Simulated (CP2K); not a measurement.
# CH4GeS (SMILES S=[CH][GeH3]) at PM6

What is the vertical electron affinity of CH4GeS at PM6? 

Program for the calculation: CP2K 2026.2.

1 further run of the same task is left out (it didn't finish).

**1. The structure to begin with**

The species is CH4GeS (7 atoms), meant as a singlet with charge 0. As SMILES, `S=[CH][GeH3]`. Geometry: relaxed at PBE0-D4/def2-TZVP.

Bond lengths: S1–C2 1.607 Å, C2–Ge3 1.963 Å, C2–H4 1.094 Å, Ge3–H5 1.539 Å, Ge3–H6 1.539 Å, Ge3–H7 1.530 Å. Angles: S1–C2–Ge3 124.3°, S1–C2–H4 119.0°, Ge3–C2–H4 116.6°, C2–Ge3–H5 108.7°, C2–Ge3–H6 108.7°, C2–Ge3–H7 108.6°, H5–Ge3–H6 108.4°, H5–Ge3–H7 111.2°, H6–Ge3–H7 111.2°.

**2. Energy and gradient at PM6**

Contents of mol.inp:

```
&GLOBAL
 PROJECT_NAME mol
 RUN_TYPE ENERGY_FORCE
 PRINT_LEVEL MEDIUM
&END

&FORCE_EVAL
 METHOD Quickstep
 &DFT
  CHARGE 0
  MULTIPLICITY 1
  # Quickstep
  &QS
   METHOD PM6
   EPS_DEFAULT 1.0E-10
   &SE
    &COULOMB
     CUTOFF [angstrom] 50
     RC_RANGE [angstrom] 0
    &END
    &EXCHANGE
     CUTOFF [angstrom] 50
     RC_RANGE [angstrom] 0
    &END
   &END
  &END
  # isolated system
  &POISSON
   PERIODIC NONE
   POISSON_SOLVER ANALYTIC
  &END
  &SCF
   SCF_GUESS ATOMIC
   EPS_SCF 1.0E-07
   MAX_SCF 150
   ADDED_MOS 8
   &DIAGONALIZATION
    ALGORITHM STANDARD
   &END
   &MIXING
    METHOD DIRECT_P_MIXING
    ALPHA 0.4
   &END
  &END
  &PRINT
   &MOMENTS
    PERIODIC F
    REFERENCE COM
    MAX_MOMENT 1
   &END
   &MO ON
    ENERGIES T
    OCCUPATION_NUMBERS T
    NDIGITS 6
    &EACH
     QS_SCF 0
    &END
    ADD_LAST NUMERIC
   &END
   &HIRSHFELD OFF
   &END
  &END
 &END
 # structure
 &SUBSYS
  # box in angstrom
  &CELL
   ABC [angstrom] 15.4 16.1 14.3
   PERIODIC NONE
  &END
  &COORD
   S      0.113400    -2.333900     0.621500
   C     -0.561700    -0.986600     0.064700
   Ge     0.366400     0.736100    -0.085300
   H     -1.607200    -1.010200    -0.257200
   H      0.334100     1.187100    -1.556200
   H     -0.388400     1.778000     0.758900
   H      1.804600     0.561500     0.408000
  &END
  &TOPOLOGY
   &CENTER_COORDINATES
   &END
  &END
 &END
 # extra output
 &PRINT
  &FORCES ON
  &END
 &END
&END
```

Launch:

```sh
$ OMP_NUM_THREADS=1 cp2k.psmp -i mol.inp -o mol.out
```

The program printed:

```text
CP2K| version string:                                       CP2K version 2026.2
[...]
 GLOBAL| Method name                                                        CP2K
[...]
 GLOBAL| Run type                                                   ENERGY_FORCE
[...]
                             - Atoms:                                          7
[...]
                             - Spherical basis functions:                     21
[...]
 Number of electrons:                                                         18
[...]
     1 P_Mix/Diag. 0.40E+00    0.0     0.80315856       -12.0917401021 -1.21E+01
[...]
    34 DIIS/Diag.  0.88E-07    0.0     0.00000007       -15.7887800261 -6.04E-14
  *** SCF run converged in    34 steps ***
  Core-core repulsion energy [eV]:                            699.88595104925946
  Core Hamiltonian energy [eV]:                              -650.28853716459923
  Two-electron integral energy [eV]:                         -958.46393560487058
  Electronic energy [eV]:                                   -1129.52050496703464
  Total energy [eV]:                                         -429.63455391777512
  Atomic reference energy [eV]:                               431.81341052191942
  Heat of formation [kcal/mol]:                                50.24563091967050
[...]
 SE_DIPOLE| Moment [Debye]          0.36883621      -1.91868993       0.60689603
 SE_DIPOLE| Derivative [a.u.]       0.00000000       0.00000000       0.00000000
 ENERGY| Total FORCE_EVAL ( QS ) energy [hartree]            -15.788780026130851
 FORCES| Atomic forces [hartree/bohr]
 FORCES|   Atom     x               y               z               |f|
 FORCES|      1 -5.14470081E-03  1.89430752E-02 -6.46577920E-03   2.06667449E-02
 FORCES|      2  1.20049122E-02 -9.66681287E-03  6.24620421E-03   1.66307022E-02
 FORCES|      3 -5.07663461E-03 -3.69861994E-03 -6.50928102E-04   6.31472214E-03
 FORCES|      4 -6.17089101E-04  4.44287917E-03 -1.33154191E-03   4.67899328E-03
 FORCES|      5 -2.09469132E-04 -3.83883027E-03  3.96528299E-03   5.52303941E-03
 FORCES|      6  1.42854545E-03 -5.17888848E-03 -1.27912027E-03   5.52247921E-03
 FORCES|      7 -2.38556401E-03 -1.00280285E-03 -4.84117715E-04   2.63266009E-03
 FORCES| Sum    -4.16333634E-17 -6.17561557E-16 -2.56739074E-16
 FORCES| Total atomic force                                       6.70097431E-16
[...]
```

It took 0.44 s on 1 thread of Arm Neoverse N1, shared host; peak memory 0.14 GiB.

**3. The doublet anion**

Contents of gas.inp:

```
&GLOBAL
    PROJECT gas
    RUN_TYPE ENERGY_FORCE
    PRINT_LEVEL MEDIUM
&END

&FORCE_EVAL
    METHOD Quickstep
    &DFT
        CHARGE -1
        MULTIPLICITY 2
        UKS T
        &QS
            METHOD PM6
            EPS_DEFAULT 1.0E-10
            &SE
                &COULOMB
                    CUTOFF [angstrom] 50
                    RC_RANGE [angstrom] 0
                &END
                &EXCHANGE
                    CUTOFF [angstrom] 50
                    RC_RANGE [angstrom] 0
                &END
            &END
        &END
        &POISSON
            PERIODIC NONE
            POISSON_SOLVER ANALYTIC
        &END
        ! SCF settings
        &SCF
            SCF_GUESS ATOMIC
            EPS_SCF 1.0E-07
            MAX_SCF 80
            ADDED_MOS 4
            &DIAGONALIZATION
                ALGORITHM STANDARD
            &END
            &MIXING
                METHOD DIRECT_P_MIXING
                ALPHA 0.4
            &END
        &END
        ! extra output
        &PRINT
            &MOMENTS
                PERIODIC F
                REFERENCE COM
                MAX_MOMENT 1
            &END
            &MO ON
                ENERGIES T
                OCCUPATION_NUMBERS T
                NDIGITS 6
                &EACH
                    QS_SCF 0
                &END
                ADD_LAST NUMERIC
            &END
            &HIRSHFELD OFF
            &END
        &END
    &END
    &SUBSYS
        ! vacuum box
        &CELL
            ABC 15.4 16.1 14.3
            PERIODIC NONE
        &END
        &COORD
            S      0.113400    -2.333900     0.621500
            C     -0.561700    -0.986600     0.064700
            Ge     0.366400     0.736100    -0.085300
            H     -1.607200    -1.010200    -0.257200
            H      0.334100     1.187100    -1.556200
            H     -0.388400     1.778000     0.758900
            H      1.804600     0.561500     0.408000
        &END
        &TOPOLOGY
            &CENTER_COORDINATES
            &END
        &END
    &END
    ! extra output
    &PRINT
        &FORCES ON
        &END
    &END
&END
```

Launch:

```sh
$ OMP_NUM_THREADS=1 cp2k.psmp gas.inp > gas.out
```

The program printed:

```text
CP2K| version string:                                       CP2K version 2026.2
[...]
 GLOBAL| Method name                                                        CP2K
[...]
 GLOBAL| Run type                                                   ENERGY_FORCE
[...]
                             - Atoms:                                          7
[...]
                             - Spherical basis functions:                     21
[...]
 Number of electrons:                                                         10
[...]
     1 P_Mix/Diag. 0.40E+00    0.0     0.40736897       -12.1664812185 -1.22E+01
[...]
    27 DIIS/Diag.  0.90E-07    0.0     0.00000009       -15.8536673938 -2.84E-13
  *** SCF run converged in    27 steps ***
  Core-core repulsion energy [eV]:                            699.88595104925946
  Core Hamiltonian energy [eV]:                              -682.02628795577141
  Two-electron integral energy [eV]:                         -898.51978416188751
  Electronic energy [eV]:                                   -1131.28618003671522
  Total energy [eV]:                                         -431.40022898745576
  Atomic reference energy [eV]:                               431.81341052191942
  Heat of formation [kcal/mol]:                                 9.52819329367365
[...]
 SE_DIPOLE| Moment [Debye]         -0.52875210      -8.09567821       1.90730446
 SE_DIPOLE| Derivative [a.u.]       0.00000000       0.00000000       0.00000000
 ENERGY| Total FORCE_EVAL ( QS ) energy [hartree]            -15.853667393821944
 FORCES| Atomic forces [hartree/bohr]
 FORCES|   Atom     x               y               z               |f|
 FORCES|      1  1.74737528E-02 -2.22293820E-02  1.11736826E-02   3.04027736E-02
 FORCES|      2 -1.91542085E-02  2.50655066E-02 -1.24252373E-02   3.39050121E-02
 FORCES|      3 -5.89344486E-03 -8.07800352E-04 -1.64498104E-03   6.17180657E-03
 FORCES|      4  8.10427738E-03  7.82644904E-03  5.37991032E-04   1.12792753E-02
 FORCES|      5  4.97243245E-04 -3.32959426E-03  5.08977279E-03   6.10239591E-03
 FORCES|      6  2.69024102E-03 -5.12488157E-03 -1.93305811E-03   6.10233738E-03
 FORCES|      7 -3.71786106E-03 -1.40029746E-03 -7.98169908E-04   4.05220916E-03
 FORCES| Sum     2.08166817E-16 -3.34801631E-16  9.71445147E-17
 FORCES| Total atomic force                                       4.06032773E-16
[...]
```

Run time: 0.46 s. Hardware: 1 thread of Arm Neoverse N1, shared host; peak memory 0.14 GiB.

**4. What came out**

Level: PM6.

```
                                                 quantity          value
                             singlet CH4GeS: total energy   -15.78878 Eh
                            singlet CH4GeS: dipole moment         2.05 D
                              singlet CH4GeS: HOMO energy       -8.70 eV
                              singlet CH4GeS: LUMO energy       -1.15 eV
                            singlet CH4GeS: HOMO–LUMO gap        7.55 eV
singlet CH4GeS: heat of formation at this unrelaxed shape  50.2 kcal/mol
                 singlet CH4GeS: largest force on an atom     1.063 eV/Å
                              doublet anion: total energy   -15.85367 Eh
        doublet anion: HOMO energy (highest over α and β)       -2.26 eV
         doublet anion: LUMO energy (lowest over α and β)        5.75 eV
 doublet anion: heat of formation at this unrelaxed shape   9.5 kcal/mol
                  doublet anion: largest force on an atom     1.743 eV/Å
        vertical electron affinity (to the doublet anion)       1.766 eV
```

What this shows: At fixed nuclei the extra electron is bound by 1.77 eV (41 kcal/mol). The largest force (singlet CH4GeS) is 1.06 eV/Å: the shape isn't a stationary point for this species at this level. A minimal valence basis can't be trusted even for the sign of an electron affinity.
